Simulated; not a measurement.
# ZrCu: the cost of one run

Program: an electronic-structure code through its Python package. Level of theory: DFT LDA, plane waves, PAW. These are calculated values, not measurements.

## Step 1: The system

The structure is monoclinic, space group P2_1/m (No. 11). Conventional cell: a = 3.242 Å, b = 4.138 Å, c = 5.510 Å, α = 90.00°, β = 105.91°, γ = 90.00°. Zr (site symmetry m) is surrounded by 7 Cu at 2.76 to 2.95 Å. Cu (site symmetry m) is surrounded by 2 Cu at 2.53 Å and 7 Zr at 2.76 to 2.95 Å.

No structure file is read: the coordinates are typed or built in the script.

## Step 2: The code

Input file drho.py:

```python
"""Density difference of ZrCu against its sublattices."""

from dataclasses import dataclass
import warnings

import dft
import numpy as np


@dataclass(frozen=True)
class Options:
    functional: str = "lda"
    occupations: str = "cold"
    tolerance: float = 1e-06
    cutoff: int = 460
    mesh: tuple[int, ...] = (7, 6, 5)


settings = Options()

VECTORS = np.array([
    [3.242189, 0.0, 0.0],
    [0.0, 4.138216, 0.0],
    [-1.510362, 0.0, 5.298499],
])
SITES = [
    ("Zr", (0.352598, 0.75, 0.193675)),
    ("Zr", (0.647402, 0.25, 0.806325)),
    ("Cu", (0.059217, 0.75, 0.637697)),
    ("Cu", (0.940783, 0.25, 0.362303)),
]


def on_lattice(cell):
    crystal = dft.Crystal(lattice=dft.Lattice.of(cell))
    for symbol, position in SITES:
        crystal = crystal.atom(symbol, position)
    return crystal


def main() -> None:
    warnings.simplefilter("ignore", dft.DeckWarning)

    # same cell, cutoff and mesh for the crystal and its parts
    def solve(crystal):
        return (
            crystal.calculation()
            .functional(settings.functional)
            .occupations(settings.occupations)
            .scf(tolerance=settings.tolerance, algorithm="direct_min")
            .basis(settings.cutoff, grid_basis="typed")
            .kpoints(*settings.mesh)
            .density()
            .run(threads=1)
        )


    whole = solve(on_lattice(VECTORS))
    difference = whole.density().channels[0].density_e_per_ang3.copy()
    binding = whole.report["free_energy_ev"]
    for element in ["Zr", "Cu"]:
        part = dft.Crystal(lattice=dft.Lattice.of(VECTORS))
        for symbol, position in SITES:
            if symbol == element:
                part = part.atom(symbol, position)
        alone = solve(part)
        difference -= alone.density().channels[0].density_e_per_ang3
        binding -= alone.report["free_energy_ev"]
        print(f"{element} sublattice: {alone.report['n_electrons']:g} electrons, {alone.report['n_iterations']} iterations")

    voxel = abs(np.linalg.det(VECTORS)) / difference.size
    print(f"energy of the crystal less its unpolarised sublattices: {binding / len(SITES):.4f} eV/atom")
    print(f"net charge of the difference {difference.sum() * voxel:.5f} e, charge rearranged {0.5 * np.abs(difference).sum() * voxel:.3f} e")
    print(f"extremes {difference.min():.4f} and {difference.max():.4f} e/A^3")
    for (symbol, position) in SITES:
        index = tuple(int(round(p * n)) % n for p, n in zip(position, difference.shape))
        print(f"  change of the pseudo-density at the grid point nearest {symbol}: {difference[index]:+.4f} e/A^3")
    profile = difference.mean(axis=(0, 1))
    print("planar mean along the third vector:", np.round(profile[:: max(len(profile) // 12, 1)], 4))


if __name__ == "__main__":
    main()
```

## Step 3: What the engine is handed

The package turns the script's settings into the engine's input (first run):

```yaml
crystal:
  lattice:
    - [3.242189, 0.0, 0.0]
    - [0.0, 4.138216, 0.0]
    - [-1.510362, 0.0, 5.298499]
  atoms:
    - { symbol: Zr, position: [0.352598, 0.75, 0.193675] }
    - { symbol: Zr, position: [0.647402, 0.25, 0.806325] }
    - { symbol: Cu, position: [0.059217, 0.75, 0.637697] }
    - { symbol: Cu, position: [0.940783, 0.25, 0.362303] }
basis:
  ecutwfc: 460.0
  fft_grid_basis: typed
kpoints:
  mp_grid:
    grid: [7, 6, 5]
hamiltonian:
  xc: lda
scf:
  algorithm: direct_min
  convergence:
    dr2_threshold: 1.0e-06
  occupations:
    method: cold
output:
  write_density: true
```

## Step 4: Running it

Launch:

```bash
python drho.py
```

Q: Estimate wall time and peak memory on 1 thread of Arm Neoverse V1, shared host.

About 2 min, with a peak of 0.85 GiB.
